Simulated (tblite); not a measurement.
# AlGeH4Cl (SMILES [AlH2][GeH2][Cl]) at GFN2-xTB

Wanted: a geometry optimisation of AlGeH4Cl. The job is set up through a Python script.

Program for the calculation: tblite 0.8.0.

14 further runs of the same task are left out: 14 set aside as unsound or not needed.

## 1. The molecule

AlGeH4Cl: 7 atoms, total charge 0, spin state singlet. As SMILES, `[AlH2][GeH2][Cl]`. Geometry: a GFN2-xTB relaxation, a rough one for these elements and not checked as a minimum. The run starts from this shape.

Bond lengths: Al1–Ge2 2.435 Å, Ge2–Cl3 2.136 Å, Al1–H4 1.552 Å, Al1–H5 1.548 Å, Ge2–H6 1.547 Å, Ge2–H7 1.619 Å. Angles: Al1–Ge2–Cl3 123.0°, Al1–Ge2–H6 134.0°, Al1–Ge2–H7 79.6°, Cl3–Ge2–H6 102.3°, Cl3–Ge2–H7 103.1°, Ge2–Al1–H4 131.8°, Ge2–Al1–H5 106.8°, H6–Ge2–H7 98.9°, H4–Al1–H5 121.4°.

## 2. A structure relaxation at GFN2-xTB

Contents of geom.xyz:

```xyz
7

Al    -1.043390     0.337640    -0.992310
Ge     0.683130    -0.585340     0.455980
Cl     0.307470    -1.210660     2.463680
H     -2.174420    -0.337020    -1.814410
H     -0.886030     1.877230    -0.950570
H      2.130850    -1.079310     0.222370
H      0.982400     0.997460     0.615260
```

Contents of calc.py:

```python
"""GFN2-xTB geometry optimisation"""
import json
import numpy as np
from tblite.interface import Calculator
from tblite.interface import symbols_to_numbers
from scipy.optimize import minimize

symbols = list(map(str, np.loadtxt("geom.xyz", skiprows=2, usecols=0, dtype=str, ndmin=1)))
numbers = np.array(symbols_to_numbers(symbols))
positions = np.loadtxt("geom.xyz", skiprows=2, usecols=(1, 2, 3), ndmin=2) / 0.52917721

calculator = Calculator("GFN2-xTB", numbers, positions, charge=0, uhf=0)
calculator.set("verbosity", 0)
calculator.set("accuracy", 0.01)
last, frames, energies, grads = [None], [], [], []

def fun(x):
    calculator.update(x.reshape(-1, 3))
    last[0] = calculator.singlepoint(last[0])
    return float(last[0].get('energy')), last[0].get('gradient').ravel()

def show(x):
    e, g = fun(x)
    frames.append(x.reshape(-1, 3).tolist())
    energies.append(e)
    grads.append(g.reshape(-1, 3).tolist())
    print(f"{len(energies) - 1:4d} {e:16.9f} {np.abs(g).max():12.3e} {np.linalg.norm(g):12.3e}")

print("step      energy/Eh       max grad     grad norm")
show(positions.ravel())
opt = minimize(fun, positions.ravel(), jac=True, method="BFGS", callback=show, options={"gtol": 3e-05, "maxiter": 500})
print("converged:", opt.success, "-", opt.message)
fun(opt.x)
res = last[0]
final = opt.x.reshape(-1, 3)
print("final geometry (angstrom)")
for s, p in zip(symbols, final * 0.529177210903):
    print(f"{s:<2} {p[0]:12.6f} {p[1]:12.6f} {p[2]:12.6f}")
print(f"total energy: {res.get('energy') * 627.5095:.8f} kcal/mol")
eps = np.atleast_2d(res.get("orbital-energies")) * 27.211386
occ = np.atleast_2d(res.get("orbital-occupations"))
filled = occ.sum(axis=0) if eps.shape[0] == 1 else occ[0]
homo = np.nonzero(filled > 0.5)[0].max()
print(f"HOMO {eps[0, homo]:.4f} eV")
if homo + 1 < eps.shape[1]:
    print(f"LUMO {eps[0, homo + 1]:.4f} eV, gap {eps[0, homo + 1] - eps[0, homo]:.4f} eV")
mu = res.get("dipole") * 2.541746
print(f"dipole: {np.linalg.norm(mu):.4f} D, components " + " ".join(f"{c:.4f}" for c in mu))
q = res.get("charges")
print("Charges:", " ".join(f"{s}{i + 1}={c:+.4f}" for i, (s, c) in enumerate(zip(symbols, q))))
out = {k: np.asarray(res.get(k)).tolist() for k in ("energy", "gradient", "charges", "dipole", "orbital-energies", "orbital-occupations")}
out.update(symbols=symbols, positions=(positions * 0.529177210903).tolist(), final=final.tolist(), frames=frames, step_energies=energies, grads=grads, success=bool(opt.success))
json.dump(out, open("results.json", "w"))
```

Started as:

```console
python calc.py
```

The log of the run:

```text
step      energy/Eh       max grad     grad norm
   0     -9.618399300    3.011e-04    5.167e-04
   1     -9.618399541    2.382e-04    4.142e-04
   2     -9.618399896    1.157e-04    2.139e-04
   3     -9.618400022    9.105e-05    1.624e-04
   4     -9.618400052    8.618e-05    1.624e-04
   5     -9.618400106    7.792e-05    1.497e-04
   6     -9.618400193    6.221e-05    1.135e-04
   7     -9.618400254    3.998e-05    7.810e-05
   8     -9.618400261    4.242e-05    7.058e-05
   9     -9.618400272    4.085e-05    6.119e-05
  10     -9.618400286    3.378e-05    6.128e-05
  11     -9.618400293    3.136e-05    5.732e-05
  12     -9.618400301    2.082e-05    4.809e-05
converged: True - Optimization terminated successfully.
final geometry (angstrom)
Al    -1.043274     0.337777    -0.992096
Ge     0.682147    -0.586022     0.456229
Cl     0.307509    -1.210154     2.462944
H     -2.174266    -0.336960    -1.814130
H     -0.885962     1.877345    -0.950530
H      2.130938    -1.077670     0.222803
H      0.982918     0.995684     0.614779
total energy: -6035.63756380 kcal/mol
HOMO -10.6600 eV
LUMO -7.1044 eV, gap 3.5556 eV
dipole: 2.3676 D, components -0.5811 0.0651 -2.2943
Charges: Al1=+0.3991 Ge2=+0.1475 Cl3=-0.1818 H4=-0.1306 H5=-0.1425 H6=-0.0236 H7=-0.0682
```

It took 1.5 s on 1 thread of Intel Xeon at 2.50GHz (Skylake/Cascade Lake), shared host.

Steps, from the record of the run:

```tsv
step	energy from the first frame kept (eV)	largest force (eV/Å)
0	0.0000	0.0174
1	0.0000	0.0133
2	0.0000	0.0063
3	0.0000	0.0057
4	0.0000	0.0054
5	0.0000	0.0045
6	0.0000	0.0035
7	0.0000	0.0023
8	0.0000	0.0023
9	0.0000	0.0022
10	0.0000	0.0022
11	0.0000	0.0019
12	0.0000	0.0014
```

After the run. Bond lengths: Al1–Ge2 2.435 Å, Ge2–Cl3 2.135 Å, Al1–H4 1.552 Å, Al1–H5 1.548 Å, Ge2–H6 1.548 Å, Ge2–H7 1.618 Å. Angles: Al1–Ge2–Cl3 123.1°, Al1–Ge2–H6 134.0°, Al1–Ge2–H7 79.6°, Cl3–Ge2–H6 102.3°, Cl3–Ge2–H7 103.1°, Ge2–Al1–H4 131.8°, Ge2–Al1–H5 106.8°, H6–Ge2–H7 98.7°, H4–Al1–H5 121.4°.

## 3. What came out

Level: GFN2-xTB.

| quantity | value |
| --- | --- |
| total energy at the end | -9.61840 Eh |
| dipole moment | 2.37 D |
| HOMO energy | -10.66 eV |
| LUMO energy | -7.10 eV |
| HOMO–LUMO gap | 3.56 eV |

In words: At the final geometry: Bond lengths: Al1–Ge2 2.435 Å, Ge2–Cl3 2.135 Å, Al1–H4 1.552 Å, Al1–H5 1.548 Å, Ge2–H6 1.548 Å, Ge2–H7 1.618 Å. Angles: Al1–Ge2–Cl3 123.1°, Al1–Ge2–H6 134.0°, Al1–Ge2–H7 79.6°, Cl3–Ge2–H6 102.3°, Cl3–Ge2–H7 103.1°, Ge2–Al1–H4 131.8°, Ge2–Al1–H5 106.8°, H6–Ge2–H7 98.7°, H4–Al1–H5 121.4°. The optimisation took 12 steps and changed the energy by -0.000 eV. Mulliken charges run from -0.18 on Cl3 to +0.40 on Al1.
